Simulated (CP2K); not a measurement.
# C6H12Cl4Si4 (SMILES Cl[Si@]12C[Si@]3(Cl)C[Si@](Cl)(C1)C[Si@](Cl)(C2)C3) at PBE-D3(BJ)/aug-DZVP-GTH (core potential, electric field (0, 0, 0.001) a.u., ngrids 5, three body dispersion yes)

What is the energy change on altering one bond length of C6H12Cl4Si4 at PBE-D3(BJ)/aug-DZVP-GTH (core potential, electric field (0, 0, 0.001) a.u., ngrids 5, three body dispersion yes)? 

The calculation is run with CP2K 2026.2.

1 further run of the same task is left out (set aside as unsound or not needed).

## Step 1: The molecule

C6H12Cl4Si4: 26 atoms, total charge 0, spin state singlet. SMILES: `Cl[Si@]12C[Si@]3(Cl)C[Si@](Cl)(C1)C[Si@](Cl)(C2)C3`. The shape is that of a GFN2-xTB optimisation. This is one conformer, not always the lowest.

Some bond lengths: Cl1–Si2 2.037 Å, Si2–C3 1.902 Å, C3–Si4 1.902 Å, Si4–Cl5 2.037 Å, Si4–C6 1.902 Å, C6–Si7 1.902 Å, Si7–Cl8 2.037 Å, Si2–C9 1.902 Å, Si7–C9 1.902 Å, Si7–C10 1.902 Å, C10–Si11 1.902 Å, Si11–Cl12 2.037 Å, Si2–C13 1.902 Å, Si11–C13 1.902 Å, Si4–C14 1.902 Å, Si11–C14 1.902 Å. Some angles: Cl1–Si2–C3 110.4°, Cl1–Si2–C9 110.4°, Cl1–Si2–C13 110.3°, C3–Si2–C9 108.5°, C3–Si2–C13 108.6°, C9–Si2–C13 108.6°, Si2–C3–Si4 111.3°, C3–Si4–Cl5 110.4°, C3–Si4–C6 108.6°, C3–Si4–C14 108.6°.

## Step 2: The charge distribution at PBE-D3(BJ)/aug-DZVP-GTH (core potential, electric field (0, 0, 0.001) a.u., ngrids 5, three body dispersion yes)

Contents of job.inp:

```
&GLOBAL
  PROJECT job
  RUN_TYPE ENERGY_FORCE
  PRINT_LEVEL MEDIUM
&END GLOBAL

&FORCE_EVAL
  METHOD QS
  &DFT
    BASIS_SET_FILE_NAME GTH_BASIS_SETS
    POTENTIAL_FILE_NAME GTH_POTENTIALS
    # Quickstep
    &QS
      METHOD GAPW
      EPS_DEFAULT 1.0E-10
    &END QS
    &MGRID
      CUTOFF 320
      REL_CUTOFF 60
      NGRIDS 5
    &END MGRID
    &POISSON
      PERIODIC NONE
      POISSON_SOLVER MULTIPOLE
    &END POISSON
    # self-consistent field
    &SCF
      SCF_GUESS ATOMIC
      EPS_SCF 1.0E-06
      MAX_SCF 50
      &OT
        MINIMIZER DIIS
        PRECONDITIONER FULL_ALL
      &END OT
      &OUTER_SCF
        EPS_SCF 1.0E-06
        MAX_SCF 5
      &END OUTER_SCF
    &END SCF
    &XC
      &XC_FUNCTIONAL
        &GGA_X_PBE
        &END GGA_X_PBE
        &GGA_C_PBE
        &END GGA_C_PBE
      &END XC_FUNCTIONAL
      &VDW_POTENTIAL
        POTENTIAL_TYPE PAIR_POTENTIAL
        &PAIR_POTENTIAL
          TYPE DFTD3(BJ)
          PARAMETER_FILE_NAME dftd3.dat
          REFERENCE_FUNCTIONAL PBE
          R_CUTOFF 15
          CALCULATE_C9_TERM T
        &END PAIR_POTENTIAL
      &END VDW_POTENTIAL
    &END XC
    &EXTERNAL_POTENTIAL
      FUNCTION A*(Z-B)
      PARAMETERS A B
      VALUES -0.001 7.5
      UNITS hartree*bohr^-1 angstrom
    &END EXTERNAL_POTENTIAL
    &LOCALIZE
      METHOD JACOBI
      OPERATOR BERRY
      EPS_LOCALIZATION 1.0E-5
      &PRINT
        &WANNIER_CENTERS
          IONS+CENTERS T
          FILENAME =centres.xyz
        &END WANNIER_CENTERS
        &WANNIER_SPREADS
          FILENAME =spreads.txt
        &END WANNIER_SPREADS
      &END PRINT
    &END LOCALIZE
    &PRINT
      &MOMENTS
        PERIODIC F
        REFERENCE COM
        MAX_MOMENT 2
      &END MOMENTS
      &MO_CUBES
        NLUMO 5
        NHOMO -1
        WRITE_CUBE F
      &END MO_CUBES
      &HIRSHFELD OFF
      &END HIRSHFELD
      &OVERLAP_CONDITION ON
      &END OVERLAP_CONDITION
      &KINETIC_ENERGY ON
      &END KINETIC_ENERGY
    &END PRINT
  &END DFT
  # atoms, cell and kinds
  &SUBSYS
    &CELL
      ABC 14.9 14.9 15
      PERIODIC NONE
    &END CELL
    &COORD
      Cl    -3.958350     0.104350     0.009330
      Si    -1.922420     0.050410     0.004260
      C     -1.217650     1.720010    -0.573960
      Si     0.684520     1.698540    -0.586800
      Cl     1.409200     3.497440    -1.208930
      C      1.266940     0.311990    -1.751750
      Si     0.602260    -1.381130    -1.194740
      Cl     1.239530    -2.844260    -2.460270
      C     -1.298580    -1.308930    -1.171240
      C      1.218140    -1.720050     0.572930
      Si     0.635310    -0.367820     1.777430
      Cl     1.308570    -0.757280     3.659720
      C     -1.265970    -0.312810     1.752480
      C      1.297410     1.309620     1.171540
      H     -1.591910     1.954950    -1.568760
      H     -1.574370     2.517640     0.075150
      H      0.940640     0.521650    -2.768830
      H      2.354740     0.289490    -1.785690
      H     -1.674800    -1.129820    -2.176870
      H     -1.701880    -2.273770    -0.869010
      H      2.305040    -1.779710     0.581360
      H      0.863020    -2.692720     0.908640
      H     -1.623920     0.444610     2.447490
      H     -1.668150    -1.259180     2.109540
      H      0.986940     2.098240     1.854580
      H      2.385750     1.308560     1.192410
    &END COORD
    &TOPOLOGY
      &CENTER_COORDINATES
      &END CENTER_COORDINATES
    &END TOPOLOGY
    &KIND Cl
      BASIS_SET aug-DZVP-GTH-q7
      POTENTIAL GTH-PBE-q7
    &END KIND
    &KIND Si
      BASIS_SET aug-DZVP-GTH-q4
      POTENTIAL GTH-PBE-q4
    &END KIND
    &KIND C
      BASIS_SET aug-DZVP-GTH-q4
      POTENTIAL GTH-PBE-q4
    &END KIND
    &KIND H
      BASIS_SET aug-DZVP-GTH-q1
      POTENTIAL GTH-PBE-q1
    &END KIND
  &END SUBSYS
  # extra output
  &PRINT
    &FORCES ON
    &END FORCES
  &END PRINT
&END FORCE_EVAL
```

Command:

```
$ OMP_NUM_THREADS=4 cp2k.psmp job.inp > job.out
```

The program printed, shortened:

```text
CP2K| version string:                                       CP2K version 2026.2
[...]
 GLOBAL| Method name                                                        CP2K
[...]
 GLOBAL| Run type                                                   ENERGY_FORCE
[...]
 DFT| Spin restricted Kohn-Sham (RKS) calculation                            RKS
 DFT| Multiplicity                                                             1
[...]
 DFT| Charge                                                                   0
[...]
 FUNCTIONAL| GGA_X_PBE:
[...]
 FUNCTIONAL| GGA_C_PBE:
[...]
 QS| Method:                                                                GAPW
[...]
 QS| Density cutoff [a.u.]:                                                160.0
[...]
 QS| Relative density cutoff [a.u.]:                                        30.0
[...]
                             - Atoms:                                         26
[...]
                             - Spherical basis functions:                    346
[...]
 Number of electrons:                                                         80
[...]
     1 OT DIIS     0.15E+00    1.9     0.07103751      -112.1488810624 -1.12E+02
[...]
    22 OT DIIS     0.15E+00    1.8     0.00000068      -117.1853603520 -6.76E-10
  *** SCF run converged in    22 steps ***
[...]
  Overlap energy of the core charge distribution:               0.00000391773018
  Self energy of the core charge distribution:               -272.82277596905180
  Core Hamiltonian energy:                                     71.41194466332396
  Hartree energy:                                             150.68739741233458
  Exchange-correlation energy:                                -31.02278550633503
  Dispersion energy:                                           -0.04972945041704
[...]
                     Mulliken Population Analysis
 #  Atom  Element  Kind  Atomic population                           Net charge
       1     Cl       1          7.215180                             -0.215180
       2     Si       2          2.730910                              1.269090
       3     C        3          5.082583                             -1.082583
       4     Si       2          2.731287                              1.268713
[...]
  Dipole moment [Debye]
    X=  0.2783332E-01 Y= -0.9026090E-02 Z=  0.5399468E+00  Total=      0.5407390
  Quadrupole moment [Debye*Angstrom]
[...]
 WARNING : did not converge in ot_eigensolver
 number of iterations          299  exceeded maximum
 current gradient / target gradient   9.8178709016746960E-005  /    1.0000000000000001E-005
[...]
 HOMO - LUMO gap [eV] :    5.272995
[...]
 ENERGY| Total FORCE_EVAL ( QS ) energy [hartree]           -117.185360352302240
 FORCES| Atomic forces [hartree/bohr]
 FORCES|   Atom     x               y               z               |f|
 FORCES|      1 -2.45953943E-02  6.45673442E-04 -7.23941930E-03   2.56468226E-02
 FORCES|      2  3.42865120E-02 -9.35782267E-04 -2.86788538E-03   3.44189680E-02
 FORCES|      3  8.76866913E-03 -1.22348701E-02  3.68776657E-03   1.54977813E-02
 FORCES|      4 -1.22147481E-02 -3.04287862E-02  7.69814056E-03   3.36804463E-02
 FORCES|      5  8.81479333E-03  2.19190896E-02 -1.48543170E-02   2.79069490E-02
 FORCES|      6 -9.07708586E-03 -2.30347780E-03  1.20106762E-02   1.52300965E-02
 FORCES|      7 -1.07480690E-02  2.48840602E-02  1.87321185E-02   3.29488953E-02
 FORCES|      8  7.84783623E-03 -1.80195771E-02 -2.28831343E-02   3.01650713E-02
 FORCES|      9  9.37420883E-03  9.27361939E-03  7.89974956E-03   1.53714622E-02
 FORCES|     10 -8.81180902E-03  1.21721373E-02 -4.94034517E-03   1.58182146E-02
 FORCES|     11 -1.09324581E-02  6.41868070E-03 -3.37106933E-02   3.60156764E-02
 FORCES|     12  7.78389335E-03 -4.51166609E-03  1.45222136E-02   1.70832905E-02
 FORCES|     13  8.85340704E-03  2.31803418E-03 -1.32307686E-02   1.60875522E-02
[...]
```

It also wrote spreads.txt:

```text
40
1_0
     1      3.49391796      3.38968885
     2      3.50921154      3.40565681
     3      3.50473016      3.40228630
     4      3.51862648      3.41210432
     5      2.79913736      2.73028118
     6      2.78840128      2.72248033
     7      2.78493550      2.72108984
     8      2.78935389      2.72315609
     9      2.78226679      2.71806658
    10      2.79180335      2.72683167
    11      3.33677678      3.24518744
    12      3.38238406      3.27884201
    13      3.36870374      3.27067480
    14      3.35253889      3.25677267
    15      2.79323606      2.72673863
    16      2.79945356      2.73069222
    17      2.78598480      2.72247390
    18      3.76896490      3.64547014
    19      2.79406383      2.72705721
    20      2.79528189      2.72946028
    21      2.79917047      2.73030421
    22      3.76677558      3.64296093
    23      3.74070107      3.62442303
    24      3.74516033      3.62828594
    25      3.48377402      3.38009121
    26      3.52526940      3.41860722
    27      3.47253426      3.37187624
    28      3.51758570      3.41094584
    29      3.49806611      3.39663787
    30      3.48786703      3.38912839
    31      3.47836077      3.37850573
    32      3.50555558      3.40320483
    33      3.72022684      3.60535117
    34      3.74802867      3.62747235
    35      3.73500577      3.61565601
    36      3.76687969      3.64330767
    37      3.75443227      3.63565881
    38      3.73200943      3.61903632
    39      3.72353629      3.60948042
    40      3.75004806      3.63235120
 Total   133.8907601583  130.0482966671
```

Wall time 49 s (4 threads of Intel Xeon 6975P-C (Granite Rapids), shared host); peak memory 2 GiB.

## Step 3: The distorted shape

Contents of job.inp:

```
&FORCE_EVAL
  METHOD QUICKSTEP
  &DFT
    BASIS_SET_FILE_NAME GTH_BASIS_SETS
    POTENTIAL_FILE_NAME GTH_POTENTIALS
    &QS
      METHOD GAPW
      EPS_DEFAULT 1.0E-10
    &END QS
    &MGRID
      CUTOFF 320
      REL_CUTOFF 60
      NGRIDS 5
    &END MGRID
    &POISSON
      PERIODIC NONE
      POISSON_SOLVER MULTIPOLE
    &END POISSON
    &SCF
      SCF_GUESS ATOMIC
      EPS_SCF 1.0E-06
      MAX_SCF 50
      &OT
        MINIMIZER DIIS
        PRECONDITIONER FULL_ALL
      &END OT
      &OUTER_SCF
        EPS_SCF 1.0E-06
        MAX_SCF 5
      &END OUTER_SCF
    &END SCF
    &XC
      &XC_FUNCTIONAL
        &GGA_X_PBE
        &END GGA_X_PBE
        &GGA_C_PBE
        &END GGA_C_PBE
      &END XC_FUNCTIONAL
      &VDW_POTENTIAL
        POTENTIAL_TYPE PAIR_POTENTIAL
        &PAIR_POTENTIAL
          TYPE DFTD3(BJ)
          PARAMETER_FILE_NAME dftd3.dat
          REFERENCE_FUNCTIONAL PBE
          R_CUTOFF 15
          CALCULATE_C9_TERM T
        &END PAIR_POTENTIAL
      &END VDW_POTENTIAL
    &END XC
    &EXTERNAL_POTENTIAL
      FUNCTION A*(Z-B)
      PARAMETERS A B
      VALUES -0.001 7.5
      UNITS hartree*bohr^-1 angstrom
    &END EXTERNAL_POTENTIAL
    &LOCALIZE
      METHOD JACOBI
      OPERATOR BERRY
      EPS_LOCALIZATION 1.0E-5
      &PRINT
        &WANNIER_CENTERS
          IONS+CENTERS T
          FILENAME =centres.xyz
        &END WANNIER_CENTERS
        &WANNIER_SPREADS
          FILENAME =spreads.txt
        &END WANNIER_SPREADS
      &END PRINT
    &END LOCALIZE
    &PRINT
      &MOMENTS
        PERIODIC F
        REFERENCE COM
        MAX_MOMENT 2
      &END MOMENTS
      &MO_CUBES
        NLUMO 5
        NHOMO -1
        WRITE_CUBE F
      &END MO_CUBES
      &HIRSHFELD OFF
      &END HIRSHFELD
      &OVERLAP_CONDITION ON
      &END OVERLAP_CONDITION
      &KINETIC_ENERGY ON
      &END KINETIC_ENERGY
    &END PRINT
  &END DFT
  &SUBSYS
    &CELL
      ABC 14.9 14.9 15
      PERIODIC NONE
    &END CELL
    &COORD
      Cl    -3.920725     0.086438     0.109901
      Si    -1.884795     0.032498     0.104831
      C     -1.180025     1.702098    -0.473389
      Si     0.722145     1.680628    -0.486229
      Cl     1.446825     3.479528    -1.108359
      C      1.304565     0.294078    -1.651179
      Si     0.639885    -1.399042    -1.094169
      Cl     1.277155    -2.862172    -2.359699
      C     -1.260955    -1.326842    -1.070669
      C      1.255765    -1.737962     0.673501
      Si     0.672935    -0.385732     1.878001
      Cl     1.346195    -0.775192     3.760291
      C     -1.228345    -0.330722     1.853051
      C      1.335035     1.291708     1.272111
      H     -1.554285     1.937038    -1.468189
      H     -1.536745     2.499728     0.175721
      H      0.978265     0.503738    -2.668259
      H      2.392365     0.271578    -1.685119
      H     -1.674800    -1.129820    -2.176870
      H     -1.664255    -2.291682    -0.768439
      H      2.342665    -1.797622     0.681931
      H      0.900645    -2.710632     1.009211
      H     -1.586295     0.426698     2.548061
      H     -1.630525    -1.277092     2.210111
      H      1.024565     2.080328     1.955151
      H      2.423375     1.290648     1.292981
    &END COORD
    &TOPOLOGY
      &CENTER_COORDINATES
      &END CENTER_COORDINATES
    &END TOPOLOGY
    &KIND Cl
      BASIS_SET aug-DZVP-GTH-q7
      POTENTIAL GTH-PBE-q7
    &END KIND
    &KIND Si
      BASIS_SET aug-DZVP-GTH-q4
      POTENTIAL GTH-PBE-q4
    &END KIND
    &KIND C
      BASIS_SET aug-DZVP-GTH-q4
      POTENTIAL GTH-PBE-q4
    &END KIND
    &KIND H
      BASIS_SET aug-DZVP-GTH-q1
      POTENTIAL GTH-PBE-q1
    &END KIND
  &END SUBSYS
  &PRINT
    &FORCES ON
    &END FORCES
  &END PRINT
&END FORCE_EVAL
&GLOBAL
  PROJECT job
  RUN_TYPE ENERGY_FORCE
  PRINT_LEVEL MEDIUM
&END GLOBAL
```

Command:

```
$ OMP_NUM_THREADS=4 cp2k.psmp job.inp > job.out
```

The program printed, shortened:

```text
CP2K| version string:                                       CP2K version 2026.2
[...]
 GLOBAL| Method name                                                        CP2K
[...]
 GLOBAL| Run type                                                   ENERGY_FORCE
[...]
 DFT| Spin restricted Kohn-Sham (RKS) calculation                            RKS
 DFT| Multiplicity                                                             1
[...]
 DFT| Charge                                                                   0
[...]
 FUNCTIONAL| GGA_X_PBE:
[...]
 FUNCTIONAL| GGA_C_PBE:
[...]
 QS| Method:                                                                GAPW
[...]
 QS| Density cutoff [a.u.]:                                                160.0
[...]
 QS| Relative density cutoff [a.u.]:                                        30.0
[...]
                             - Atoms:                                         26
[...]
                             - Spherical basis functions:                    346
[...]
 Number of electrons:                                                         80
[...]
     1 OT DIIS     0.15E+00    1.9     0.07158961      -112.1119596745 -1.12E+02
[...]
    22 OT DIIS     0.15E+00    1.8     0.00000069      -117.1821396016 -7.44E-10
  *** SCF run converged in    22 steps ***
[...]
  Overlap energy of the core charge distribution:               0.00000360739331
  Self energy of the core charge distribution:               -272.82277596905180
  Core Hamiltonian energy:                                     71.31110331551082
  Hartree energy:                                             150.77437000027956
  Exchange-correlation energy:                                -30.99353201360460
  Dispersion energy:                                           -0.04968549730389
[...]
                     Mulliken Population Analysis
 #  Atom  Element  Kind  Atomic population                           Net charge
       1     Cl       1          7.206682                             -0.206682
       2     Si       2          2.692394                              1.307606
       3     C        3          5.071402                             -1.071402
       4     Si       2          2.722471                              1.277529
[...]
 HOMO - LUMO gap [eV] :    5.270791
[...]
 ENERGY| Total FORCE_EVAL ( QS ) energy [hartree]           -117.182139601941302
[...]
```

It also wrote spreads.txt:

```text
40
1_0
     1      3.48472972      3.38100328
     2      3.47252820      3.37187039
     3      3.49937031      3.39782287
     4      3.47827454      3.37842444
     5      2.79874889      2.72991617
     6      2.78454475      2.72071789
     7      2.78911764      2.72292929
     8      2.79916138      2.73029602
     9      2.78941436      2.72573966
    10      2.77827416      2.71289509
    11      3.33620395      3.24464368
    12      3.35254004      3.25677492
    13      3.36873396      3.27070292
    14      3.38182916      3.27832607
    15      2.79359635      2.72661284
    16      2.78226666      2.71806631
    17      2.80338578      2.73443163
    18      3.76704697      3.64321523
    19      2.79476689      2.72897252
    20      2.79155692      2.72659459
    21      3.08651781      3.00472688
    22      3.75967840      3.63690770
    23      3.76005602      3.64161181
    24      3.75412308      3.63536882
    25      3.50937282      3.40580771
    26      3.49368671      3.38945149
    27      3.51759178      3.41095283
    28      3.52327669      3.41675943
    29      3.50410392      3.40172837
    30      3.48579334      3.38718298
    31      3.50533278      3.40299612
    32      3.51852322      3.41200678
    33      3.73444861      3.61513619
    34      3.72198618      3.60962772
    35      3.72291557      3.60889560
    36      3.76613039      3.64260231
    37      3.74013190      3.62389424
    38      3.72048041      3.60558874
    39      3.75890375      3.63769879
    40      3.74533438      3.62844982
 Total   134.1744783988  130.3173501473
```

Wall time 49 s (4 threads of Intel Xeon 6975P-C (Granite Rapids), shared host); peak memory 2 GiB.

## Step 4: Results

At PBE-D3(BJ)/aug-DZVP-GTH (core potential, electric field (0, 0, 0.001) a.u., ngrids 5, three body dispersion yes):

| quantity | value |
| --- | --- |
| first shape: total energy | -117.18536 Eh |
| first shape: dipole moment | 0.54 D |
| first shape: HOMO–LUMO gap | 5.27 eV |
| first shape: dispersion energy | -130.56 kJ/mol |
| first shape: largest force on an atom | 1.852 eV/Å |
| distorted shape: total energy | -117.18214 Eh |
| distorted shape: dipole moment | 0.59 D |
| distorted shape: HOMO–LUMO gap | 5.27 eV |
| distorted shape: dispersion energy | -130.45 kJ/mol |
| distorted shape: largest force on an atom | 2.255 eV/Å |
| energy change with the C9–H19 bond stretched from 1.089 to 1.197 Å | 0.088 eV |

In words: With the C9–H19 bond stretched from 1.089 to 1.197 Å the energy rises by 0.09 eV (2.0 kcal/mol). The first shape isn't relaxed at this level, so the change isn't measured from a minimum. The largest force (first shape) is 1.85 eV/Å: the shape isn't a stationary point for this species at this level.
